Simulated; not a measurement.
**BH3S3: two geometries relaxed**

Are the two ends of the rotation by 180° about the S1–B2 bond separate minima, and which lies lower? Each is relaxed from a guess. SMILES of the start: SB(S)S.

All numbers below are computed with an electronic-structure code (RKS r2SCAN-D4/def2-SVP).

## 1. The starting structure

Bond lengths: S1–B2 1.816 Å, B2–S3 1.865 Å, B2–S4 1.920 Å, S1–H5 1.433 Å, S3–H6 1.444 Å, S4–H7 1.445 Å. Angles: S1–B2–S3 119.3°, S1–B2–S4 120.9°, S3–B2–S4 119.9°, B2–S1–H5 93.6°, B2–S3–H6 91.4°, B2–S4–H7 88.8°.

Structure file:

```xyz
7

S    -0.9433    1.5601    0.1278
B     0.1446    0.1072    0.0563
S     0.3246   -0.9723    1.5663
S     1.1459   -0.2957   -1.5313
H    -2.0937    0.8330   -0.3218
H     1.4396   -0.1860    2.0399
H     0.0435   -1.1143   -1.9828
```

## 2. End point A

The input, input.yaml:

```yaml
crystal:
  periodic: [false, false, false]
  atoms:
    - { symbol: S, position_ang: [-0.9433, 1.5601, 0.1278] }
    - { symbol: B, position_ang: [0.1446, 0.1072, 0.0563] }
    - { symbol: S, position_ang: [0.3246, -0.9723, 1.5663] }
    - { symbol: S, position_ang: [1.1459, -0.2957, -1.5313] }
    - { symbol: H, position_ang: [-2.0937, 0.833, -0.3218] }
    - { symbol: H, position_ang: [1.4396, -0.186, 2.0399] }
    - { symbol: H, position_ang: [0.0435, -1.1143, -1.9828] }
basis:
  gaussian: { orbitals: def2-SVP }
hamiltonian:
  xc: r2scan
  dispersion: d4
relax:
  f_tol: 0.015
  max_steps: 40
```

On the command line:

```sh
> dft run input.yaml --threads 2 --pin off --max-ram 3072MiB --backend cpu --events-out ev --progress --plain --runs-dir out
```

The program printed:

```text
Warning: RAYON_NUM_THREADS=2 ignored (pool sized by the plan → 2); use --threads N
The last accepted step is kept in <dir> (removed where the run ends without a failure and the disk answers)
Engine: dft, x86_64-unknown-linux-gnu
Functional definition: r2SCAN
  parameter k0 = 0.174
  parameter k1 = 0.065
  parameter a1 = 4.9479
  exchange = r2scan_x(k0 = k0, k1 = k1, a1 = a1)
  correlation = r2scan_c
943 factors; their error is unknown
mean field evaluation 1: about -33217.6999 eV, gradient 1.7e1 eV
mean field evaluation 2: about -33217.7341 eV, gradient 1.6e1 eV
mean field evaluation 4: about -33218.5226 eV, gradient 7.4e-1 eV
mean field evaluation 8: about -33218.4615 eV, gradient 1.2e-2 eV
mean field -33218.46147741 eV, -1220.7559430130 hartree, gradient 3.7e-5 eV, S^2 0.000000; 0 other end points of the search recorded, 0 dependent functions left out
the calculation of the forces begins
reference -33218.46148553 eV, -1220.7559433114 hartree; 28, 28 occupied and 55, 55 virtual orbitals, 943 factors
relax step   1: F+E_penalty+E_count = -33218.51031519 eV  Δ(F+E_penalty+E_count) = +0.000e0 eV  max|allowed force component| = 1.868e0 eV/Å  Δτ_max = 0.0000 Å  (25 SCF iters, accepted)
these checks for a lower state are left out or cut short: starts, cluster_reference, orbital_swaps, neighbouring_geometries, increment
943 factors; their error is unknown
mean field evaluation 16: about -33218.7993 eV, gradient 7.5e-2 eV
mean field -33218.73596014 eV, -1220.7660300672 hartree, gradient 9.7e-6 eV, S^2 0.000000; 0 other end points of the search recorded, 0 dependent functions left out
the calculation of the forces begins
reference -33218.73596797 eV, -1220.7660303549 hartree; 28, 28 occupied and 55, 55 virtual orbitals, 943 factors
relax step   2: F+E_penalty+E_count = -33218.78491898 eV  Δ(F+E_penalty+E_count) = -2.746e-1 eV  max|allowed force component| = 7.562e-1 eV/Å  Δτ_max = 0.0995 Å  (30 SCF iters, accepted)
these checks for a lower state are left out or cut short: starts, cluster_reference, orbital_swaps, neighbouring_geometries, increment
943 factors; their error is unknown
mean field -33218.85546200 eV, -1220.7704216795 hartree, gradient 6.6e-5 eV, S^2 0.000000; 0 other end points of the search recorded, 0 dependent functions left out
the calculation of the forces begins
reference -33218.85546975 eV, -1220.7704219643 hartree; 28, 28 occupied and 55, 55 virtual orbitals, 943 factors
relax step   3: F+E_penalty+E_count = -33218.90448277 eV  Δ(F+E_penalty+E_count) = -1.196e-1 eV  max|allowed force component| = 6.329e-1 eV/Å  Δτ_max = 0.2000 Å  (31 SCF iters, accepted)
these checks for a lower state are left out or cut short: starts, cluster_reference, orbital_swaps, neighbouring_geometries, increment
943 factors; their error is unknown
mean field evaluation 32: about -33219.0660 eV, gradient 2.1e-5 eV
mean field -33219.06599277 eV, -1220.7781585426 hartree, gradient 7.3e-5 eV, S^2 0.000000; 0 other end points of the search recorded, 0 dependent functions left out
the calculation of the forces begins
reference -33219.06600053 eV, -1220.7781588279 hartree; 28, 28 occupied and 55, 55 virtual orbitals, 943 factors
relax step   4: F+E_penalty+E_count = -33219.11501177 eV  Δ(F+E_penalty+E_count) = -2.105e-1 eV  max|allowed force component| = 6.658e-1 eV/Å  Δτ_max = 0.1966 Å  (31 SCF iters, accepted)
these checks for a lower state are left out or cut short: starts, cluster_reference, orbital_swaps, neighbouring_geometries, increment
943 factors; their error is unknown
mean field -33219.25331713 eV, -1220.7850425857 hartree, gradient 6.9e-5 eV, S^2 0.000000; 0 other end points of the search recorded, 0 dependent functions left out
the calculation of the forces begins
reference -33219.25332500 eV, -1220.7850428750 hartree; 28, 28 occupied and 55, 55 virtual orbitals, 943 factors
relax step   5: F+E_penalty+E_count = -33219.30233759 eV  Δ(F+E_penalty+E_count) = -1.873e-1 eV  max|allowed force component| = 1.342e0 eV/Å  Δτ_max = 0.1952 Å  (31 SCF iters, accepted)
these checks for a lower state are left out or cut short: starts, cluster_reference, orbital_swaps, neighbouring_geometries, increment
943 factors; their error is unknown
mean field -33219.54551926 eV, -1220.7957808161 hartree, gradient 6.5e-5 eV, S^2 0.000000; 0 other end points of the search recorded, 0 dependent functions left out
the calculation of the forces begins
reference -33219.54552721 eV, -1220.7957811082 hartree; 28, 28 occupied and 55, 55 virtual orbitals, 943 factors
relax step   6: F+E_penalty+E_count = -33219.59452573 eV  Δ(F+E_penalty+E_count) = -2.922e-1 eV  max|allowed force component| = 1.211e0 eV/Å  Δτ_max = 0.1950 Å  (31 SCF iters, accepted)
these checks for a lower state are left out or cut short: starts, cluster_reference, orbital_swaps, neighbouring_geometries, increment
943 factors; their error is unknown
mean field -33219.86672082 eV, -1220.8075847557 hartree, gradient 5.9e-5 eV, S^2 0.000000; 0 other end points of the search recorded, 0 dependent functions left out
the calculation of the forces begins
reference -33219.86672878 eV, -1220.8075850482 hartree; 28, 28 occupied and 55, 55 virtual orbitals, 943 factors
relax step   7: F+E_penalty+E_count = -33219.91573559 eV  Δ(F+E_penalty+E_count) = -3.212e-1 eV  max|allowed force component| = 9.568e-1 eV/Å  Δτ_max = 0.1951 Å  (31 SCF iters, accepted)
these checks for a lower state are left out or cut short: starts, cluster_reference, orbital_swaps, neighbouring_geometries, increment
943 factors; their error is unknown
mean field -33220.15011010 eV, -1220.8179991198 hartree, gradient 5.8e-5 eV, S^2 0.000000; 0 other end points of the search recorded, 0 dependent functions left out
the calculation of the forces begins
reference -33220.15011807 eV, -1220.8179994125 hartree; 28, 28 occupied and 55, 55 virtual orbitals, 943 factors
relax step   8: F+E_penalty+E_count = -33220.19914434 eV  Δ(F+E_penalty+E_count) = -2.834e-1 eV  max|allowed force component| = 1.342e0 eV/Å  Δτ_max = 0.1950 Å  (31 SCF iters, accepted)
these checks for a lower state are left out or cut short: starts, cluster_reference, orbital_swaps, neighbouring_geometries, increment
943 factors; their error is unknown
mean field -33220.34475021 eV, -1220.8251520120 hartree, gradient 5.8e-5 eV, S^2 0.000000; 0 other end points of the search recorded, 0 dependent functions left out
the calculation of the forces begins
reference -33220.34475820 eV, -1220.8251523055 hartree; 28, 28 occupied and 55, 55 virtual orbitals, 943 factors
relax step   9: F+E_penalty+E_count = -33220.39372063 eV  Δ(F+E_penalty+E_count) = -1.946e-1 eV  max|allowed force component| = 1.004e0 eV/Å  Δτ_max = 0.2000 Å  (32 SCF iters, accepted)
these checks for a lower state are left out or cut short: starts, cluster_reference, orbital_swaps, neighbouring_geometries, increment
943 factors; their error is unknown
mean field evaluation 64: about -33220.0774 eV, gradient 1.1e1 eV
mean field -33220.45082370 eV, -1220.8290501405 hartree, gradient 5.5e-5 eV, S^2 0.000000; 0 other end points of the search recorded, 0 dependent functions left out
the calculation of the forces begins
reference -33220.45083163 eV, -1220.8290504320 hartree; 28, 28 occupied and 55, 55 virtual orbitals, 943 factors
relax step  10: F+E_penalty+E_count = -33220.49968902 eV  Δ(F+E_penalty+E_count) = -1.060e-1 eV  max|allowed force component| = 1.001e0 eV/Å  Δτ_max = 0.1952 Å  (31 SCF iters, accepted)
these checks for a lower state are left out or cut short: starts, cluster_reference, orbital_swaps, neighbouring_geometries, increment
943 factors; their error is unknown
mean field -33220.47220580 eV, -1220.8298359182 hartree, gradient 5.8e-5 eV, S^2 0.000000; 0 other end points of the search recorded, 0 dependent functions left out
the calculation of the forces begins
reference -33220.47221358 eV, -1220.8298362042 hartree; 28, 28 occupied and 55, 55 virtual orbitals, 943 factors
relax step  11: F+E_penalty+E_count = -33220.52135258 eV  Δ(F+E_penalty+E_count) = -2.166e-2 eV  max|allowed force component| = 1.131e0 eV/Å  Δτ_max = 0.1947 Å  (31 SCF iters, accepted)
these checks for a lower state are left out or cut short: starts, cluster_reference, orbital_swaps, neighbouring_geometries, increment
943 factors; their error is unknown
mean field -33220.57409638 eV, -1220.8335803281 hartree, gradient 6.2e-5 eV, S^2 0.000000; 0 other end points of the search recorded, 0 dependent functions left out
the calculation of the forces begins
reference -33220.57410402 eV, -1220.8335806088 hartree; 28, 28 occupied and 55, 55 virtual orbitals, 943 factors
relax step  12: F+E_penalty+E_count = -33220.62303320 eV  Δ(F+E_penalty+E_count) = -1.017e-1 eV  max|allowed force component| = 1.631e-1 eV/Å  Δτ_max = 0.2000 Å  (31 SCF iters, accepted)
these checks for a lower state are left out or cut short: starts, cluster_reference, orbital_swaps, neighbouring_geometries, increment
943 factors; their error is unknown
mean field -33220.57949010 eV, -1220.8337785435 hartree, gradient 1.4e-5 eV, S^2 0.000000; 0 other end points of the search recorded, 0 dependent functions left out
the calculation of the forces begins
reference -33220.57949775 eV, -1220.8337788249 hartree; 28, 28 occupied and 55, 55 virtual orbitals, 943 factors
relax step  13: F+E_penalty+E_count = -33220.62841673 eV  Δ(F+E_penalty+E_count) = -5.384e-3 eV  max|allowed force component| = 1.866e-1 eV/Å  Δτ_max = 0.0844 Å  (29 SCF iters, accepted)
these checks for a lower state are left out or cut short: starts, cluster_reference, orbital_swaps, neighbouring_geometries, increment
943 factors; their error is unknown
mean field -33220.58226546 eV, -1220.8338805362 hartree, gradient 6.1e-5 eV, S^2 0.000000; 0 other end points of the search recorded, 0 dependent functions left out
the calculation of the forces begins
reference -33220.58227309 eV, -1220.8338808168 hartree; 28, 28 occupied and 55, 55 virtual orbitals, 943 factors
relax step  14: F+E_penalty+E_count = -33220.63119954 eV  Δ(F+E_penalty+E_count) = -2.783e-3 eV  max|allowed force component| = 2.409e-2 eV/Å  Δτ_max = 0.0216 Å  (27 SCF iters, accepted)
these checks for a lower state are left out or cut short: starts, cluster_reference, orbital_swaps, neighbouring_geometries, increment
943 factors; their error is unknown
mean field evaluation 96: about -33220.5827 eV, gradient 7.9e-2 eV
mean field -33220.58271028 eV, -1220.8338968831 hartree, gradient 7.8e-5 eV, S^2 0.000000; 0 other end points of the search recorded, 0 dependent functions left out
the calculation of the forces begins
reference -33220.58271790 eV, -1220.8338971633 hartree; 28, 28 occupied and 55, 55 virtual orbitals, 943 factors
relax step  15: F+E_penalty+E_count = -33220.63164452 eV  Δ(F+E_penalty+E_count) = -4.450e-4 eV  max|allowed force component| = 9.369e-3 eV/Å  Δτ_max = 0.0268 Å  (26 SCF iters, accepted)
these checks for a lower state are left out or cut short: starts, cluster_reference, orbital_swaps, neighbouring_geometries, increment
943 factors; their error is unknown
mean field -33220.58289002 eV, -1220.8339034883 hartree, gradient 6.6e-5 eV, S^2 0.000000; 0 other end points of the search recorded, 0 dependent functions left out
the calculation of the forces begins
reference -33220.58289763 eV, -1220.8339037682 hartree; 28, 28 occupied and 55, 55 virtual orbitals, 943 factors
relax step  16: F+E_penalty+E_count = -33220.63182456 eV  Δ(F+E_penalty+E_count) = -1.800e-4 eV  max|allowed force component| = 1.830e-2 eV/Å  Δτ_max = 0.0217 Å  (26 SCF iters, accepted)
these checks for a lower state are left out or cut short: starts, cluster_reference, orbital_swaps, neighbouring_geometries, increment
943 factors; their error is unknown
mean field -33220.58295666 eV, -1220.8339059374 hartree, gradient 6.2e-5 eV, S^2 0.000000; 0 other end points of the search recorded, 0 dependent functions left out
the calculation of the forces begins
reference -33220.58296427 eV, -1220.8339062172 hartree; 28, 28 occupied and 55, 55 virtual orbitals, 943 factors
relax step  17: F+E_penalty+E_count = -33220.63189240 eV  Δ(F+E_penalty+E_count) = -6.784e-5 eV  max|allowed force component| = 1.906e-2 eV/Å  Δτ_max = 0.0136 Å  (25 SCF iters, accepted)
these checks for a lower state are left out or cut short: starts, cluster_reference, orbital_swaps, neighbouring_geometries, increment
943 factors; their error is unknown
mean field -33220.58299588 eV, -1220.8339073787 hartree, gradient 6.2e-5 eV, S^2 0.000000; 0 other end points of the search recorded, 0 dependent functions left out
the calculation of the forces begins
reference -33220.58300349 eV, -1220.8339076584 hartree; 28, 28 occupied and 55, 55 virtual orbitals, 943 factors
relax step  18: F+E_penalty+E_count = -33220.63193237 eV  Δ(F+E_penalty+E_count) = -3.997e-5 eV  max|allowed force component| = 1.264e-2 eV/Å  Δτ_max = 0.0096 Å  (25 SCF iters, accepted)
943 factors; their error is unknown
mean field evaluation 128: about -33220.5830 eV, gradient 4.3e-4 eV
mean field -33220.58299588 eV, -1220.8339073787 hartree, gradient 6.2e-5 eV, S^2 0.000000; 1 other end points of the search recorded, 0 dependent functions left out
the calculation of the forces begins
reference -33220.58300349 eV, -1220.8339076584 hartree; 28, 28 occupied and 55, 55 virtual orbitals, 943 factors
Total energy: -33220.63193998 eV, -1220.8357060412 hartree
Atom 0 at    -1.519116     1.387231     0.413234 Å, force    -0.002564     0.001993     0.000850 eV/Å
Atom 1 at    -0.180540     0.181152     0.194952 Å, force     0.002054    -0.003571    -0.002262 eV/Å
Atom 2 at     0.617094    -0.361642     1.730415 Å, force     0.008102    -0.006024    -0.007367 eV/Å
Atom 3 at     0.232756    -0.361035    -1.484860 Å, force     0.012641    -0.010078     0.007901 eV/Å
Atom 4 at    -1.840963     1.505305    -0.894311 Å, force    -0.000196     0.000592    -0.000222 eV/Å
Atom 5 at     1.526968    -1.191581     1.176491 Å, force    -0.007833     0.006430     0.005972 eV/Å
Atom 6 at     1.225001    -1.227430    -1.181521 Å, force    -0.012204     0.010659    -0.004871 eV/Å
Dipole moment:     0.237360    -0.236552    -0.228321 e Å
```

Run time: 32 s. Hardware: 2 threads of AMD EPYC 7R43 (Zen 3), shared host; peak memory 0.15 GiB.

Relaxation path:

```
step  energy from step 1 (eV)  largest force component (eV/Å)
   1                   0.0000                          1.8677
   2                  -0.2746                          0.7562
   3                  -0.3942                          0.6329
   4                  -0.6047                          0.6658
   5                  -0.7920                          1.3420
   6                  -1.0842                          1.2105
   7                  -1.4054                          0.9568
   8                  -1.6888                          1.3425
   9                  -1.8834                          1.0036
  10                  -1.9894                          1.0006
  11                  -2.0110                          1.1314
  12                  -2.1127                          0.1631
  13                  -2.1181                          0.1866
  14                  -2.1209                          0.0241
  15                  -2.1213                          0.0094
  16                  -2.1215                          0.0183
  17                  -2.1216                          0.0191
  18                  -2.1216                          0.0126
```

Step 1 is the start.

After: Bond lengths: S1–B2 1.815 Å, B2–S3 1.813 Å, B2–S4 1.813 Å, S1–H5 1.352 Å, S3–H6 1.350 Å, S4–H7 1.352 Å. Angles: S1–B2–S3 114.9°, S1–B2–S4 118.6°, S3–B2–S4 126.5°, B2–S1–H5 96.7°, B2–S3–H6 97.6°, B2–S4–H7 98.7°.

(Continued in part 2 of 2.)
